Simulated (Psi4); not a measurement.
**wB97X/6-311+G(d,p) run of BCl2F (dichlorofluoroborane)**

Aim: the vertical singlet–triplet gap of BCl2F (dichlorofluoroborane) at wB97X/6-311+G**, from 2 runs. 

The calculation is run with Psi4 1.11.

2 further runs of the same task are left out: 2 set aside as unsound or not needed.

## Step 1: The system as given

BCl2F has 4 atoms, charge 0, and is taken as a singlet. As SMILES, `FB(Cl)Cl`. Geometry: relaxed at PBE0-D4/def2-TZVP.

Bond lengths: F1–B2 1.310 Å, B2–Cl3 1.739 Å, B2–Cl4 1.739 Å. Angles: F1–B2–Cl3 119.3°, F1–B2–Cl4 119.3°, Cl3–B2–Cl4 121.5°.

## Step 2: Energy and forces at wB97X/6-311+G(d,p)

File job.py:

```python
import psi4

psi4.set_memory(2200000000)
psi4.set_num_threads(1)
psi4.core.set_output_file('run.log', False)

molecule = psi4.geometry("""
0 1
F
B 1 1.31022
Cl 2 1.73877 1 119.25945
Cl 2 1.738768 1 119.25911 3 179.99951
symmetry c1
""")

psi4.set_options({
    'reference': 'rks',
    'puream': True,
    'e_convergence': 1e-09,
    'd_convergence': 1e-08,
    'scf_type': 'pk',
    'dft_radial_points': 99,
    'dft_spherical_points': 590,
})

E, wfn = psi4.gradient("wb97x/6-311+G**", molecule=molecule, return_wfn=True)
psi4.oeprop(wfn, "WIBERG_LOWDIN_INDICES", "QUADRUPOLE", "MAYER_INDICES")
print('gradient / Eh bohr^-1')
print(E.np.round(6))
print(f'energy = {wfn.energy():.10f} Eh')
```

On the command line:

```bash
python job.py
```

run.log:

```text
[...]
  Running in c1 symmetry.
[...]
  Nuclear repulsion =  181.669089852411787
[...]
  Multiplicity = 1
[...]
  Nalpha       = 24
  Nbeta        = 24
[...]
    Number of basis functions: 104
[...]
   @RKS iter   1: -1045.20214854365236   -3.22273e-01   4.23913e-03 DIIS/ADIIS
[...]
   @RKS iter  11: -1045.26063511832558   -4.77485e-12   2.69672e-09 DIIS
[...]
    Orbital Energies [Eh]
    ---------------------
    Doubly Occupied:
       1A   -101.544484     2A   -101.544483     3A    -24.787272
       4A     -9.581141     5A     -9.581109     6A     -7.342445
       7A     -7.342444     8A     -7.336366     9A     -7.336364
      10A     -7.334555    11A     -7.334554    12A     -7.008690
      13A     -1.388784    14A     -1.016339    15A     -0.983668
      16A     -0.712565    17A     -0.635282    18A     -0.621439
      19A     -0.614381    20A     -0.515961    21A     -0.491733
      22A     -0.478135    23A     -0.456068    24A     -0.439481
[...]
  @RKS Final Energy: -1045.26063511832558
   => Energetics <=
    Nuclear Repulsion Energy =            181.6690898524117870
    One-Electron Energy =               -1804.5185140016155856
    Two-Electron Energy =                 631.2581950448301313
    DFT Exchange-Correlation Energy =     -53.6694060139520062
    Empirical Dispersion Energy =           0.0000000000000000
    VV10 Nonlocal Energy =                  0.0000000000000000
    Total Energy =                      -1045.2606351183255811
[...]
  -Total Gradient:
     Atom            X                  Y                   Z
    ------   -----------------  -----------------  -----------------
       1        0.000000291966     0.000000529398     0.008037936102
       2       -0.000000728146     0.000000342330    -0.006313284290
       3        0.000000229112     0.002325745780    -0.000845118711
       4        0.000000209215    -0.002326618693    -0.000846046604
[...]
 Multipole Moments:
 ------------------------------------------------------------------------------------
     Multipole            Electronic (a.u.)      Nuclear  (a.u.)        Total (a.u.)
 ------------------------------------------------------------------------------------
 L = 1.  Multiply by 2.5417464519 to convert [e a0] to [Debye]
 Dipole X            :         -0.0000085            0.0000050           -0.0000034
 Dipole Y            :         -0.0000013            0.0000013           -0.0000000
 Dipole Z            :         -0.8808452            0.9685145            0.0876694
 Magnitude           :                                                    0.0876694
 L = 2.  Multiply by 1.3450342976 to convert [e a0^2] to [Debye ang]
 Quadrupole XX       :        -25.5508777            0.0000000          -25.5508777
 Quadrupole XY       :         -0.0011996            0.0011947           -0.0000049
[...]
```

Standard output:

```text
gradient / Eh bohr^-1
[[ 0.000e+00  1.000e-06  8.038e-03]
 [-1.000e-06  0.000e+00 -6.313e-03]
 [ 0.000e+00  2.326e-03 -8.450e-04]
 [ 0.000e+00 -2.327e-03 -8.460e-04]]
energy = -1045.2606351183 Eh
```

It took 14 s on 1 thread of Intel Xeon 6975P-C (Granite Rapids), shared host; peak memory 1 GiB.

## Step 3: The triplet: the energy at U-wB97X/6-311+G(d,p)

File bcl2f_ase.py:

```python
import numpy as np
from ase.calculators.psi4 import Psi4
from ase import Atoms

mol = Atoms(['F', 'B', 'Cl', 'Cl'], positions=[
    [0.114370, -1.165320, -0.781190],
    [0.007910, -0.080610, -0.054040],
    [-1.549540, 0.373780, 0.571420],
    [1.427260, 0.872140, 0.263810],
])
calc = Psi4(atoms=mol, method='wb97x', basis='6-311+G**', memory='2200MB', num_threads=1, charge=0, multiplicity=3, label='psi4-calc', reference='uks')
calc.psi4.set_options({'puream': True, 'e_convergence': 1e-09, 'd_convergence': 1e-08, 'scf_type': 'pk', 'dft_radial_points': 99, 'dft_spherical_points': 590, 'maxiter': 100})
mol.calc = calc

print(f'energy: {mol.get_potential_energy():.6f} eV')
```

On the command line:

```bash
python bcl2f_ase.py
```

psi4-calc.dat:

```text
[...]
  Running in c1 symmetry.
[...]
  Nuclear repulsion =  181.669072785720459
[...]
  Multiplicity = 3
[...]
  Nalpha       = 25
  Nbeta        = 23
[...]
    Number of basis functions: 104
[...]
   @UKS iter   1: -1044.92869789524116   -4.88226e-02   4.37768e-03 DIIS/ADIIS
[...]
   @UKS iter  15: -1045.00197648449762   -1.68257e-11   4.09796e-09 DIIS
[...]
   @S^2 Observed:                2.011047767E+00
[...]
    Orbital Energies [Eh]
    ---------------------
    Alpha Occupied:
       1A   -101.596731     2A   -101.596730     3A    -24.726379
       4A     -9.629621     5A     -9.629591     6A     -7.394582
       7A     -7.394581     8A     -7.386914     9A     -7.386913
      10A     -7.381341    11A     -7.381340    12A     -6.894937
      13A     -1.331459    14A     -1.048257    15A     -1.020726
      16A     -0.681005    17A     -0.620090    18A     -0.614791
      19A     -0.583926    20A     -0.525290    21A     -0.514619
      22A     -0.511236    23A     -0.494480    24A     -0.492150
      25A     -0.190044
    Alpha Virtual:
[...]
  @UKS Final Energy: -1045.00197648449762
   => Energetics <=
    Nuclear Repulsion Energy =            181.6690727857204593
    One-Electron Energy =               -1803.8686819651684345
    Two-Electron Energy =                 630.8458036642741718
    DFT Exchange-Correlation Energy =     -53.6481709693237647
    Empirical Dispersion Energy =           0.0000000000000000
    VV10 Nonlocal Energy =                  0.0000000000000000
    Total Energy =                      -1045.0019764844976180
[...]
 Multipole Moments:
 ------------------------------------------------------------------------------------
     Multipole            Electronic (a.u.)      Nuclear  (a.u.)        Total (a.u.)
 ------------------------------------------------------------------------------------
 L = 1.  Multiply by 2.5417464519 to convert [e a0] to [Debye]
 Dipole X            :          0.0185444           -0.0786930           -0.0601485
 Dipole Y            :         -0.1888862            0.8018151            0.6129290
 Dipole Z            :         -0.1266151            0.5375133            0.4108982
 Magnitude           :                                                    0.7403628
[...]
```

Standard output:

```text
energy: -28435.952178 eV
```

Wall time 16 s (1 thread of Intel Xeon 6975P-C (Granite Rapids), shared host); peak memory 1.1 GiB.

## Step 4: What came out

At wB97X/6-311+G**:

| quantity | value |
| --- | --- |
| singlet: total energy | -1045.26064 Eh |
| singlet: dipole moment | 0.22 D |
| singlet: HOMO energy | -11.96 eV |
| singlet: LUMO energy | 1.18 eV |
| singlet: HOMO–LUMO gap | 13.14 eV |
| singlet: largest force on an atom | 0.413 eV/Å |
| triplet: total energy | -1045.00198 Eh |
| triplet: dipole moment | 1.88 D |
| triplet: HOMO energy (highest over α and β) | -5.17 eV |
| triplet: ⟨S²⟩ | 2.011 |
| vertical energy of the triplet above the singlet | 7.038 eV |

**Reading.** At this shape the triplet lies 7.04 eV (162 kcal/mol) above the singlet. The largest force (singlet) is 0.41 eV/Å: the shape isn't a stationary point for this species at this level.
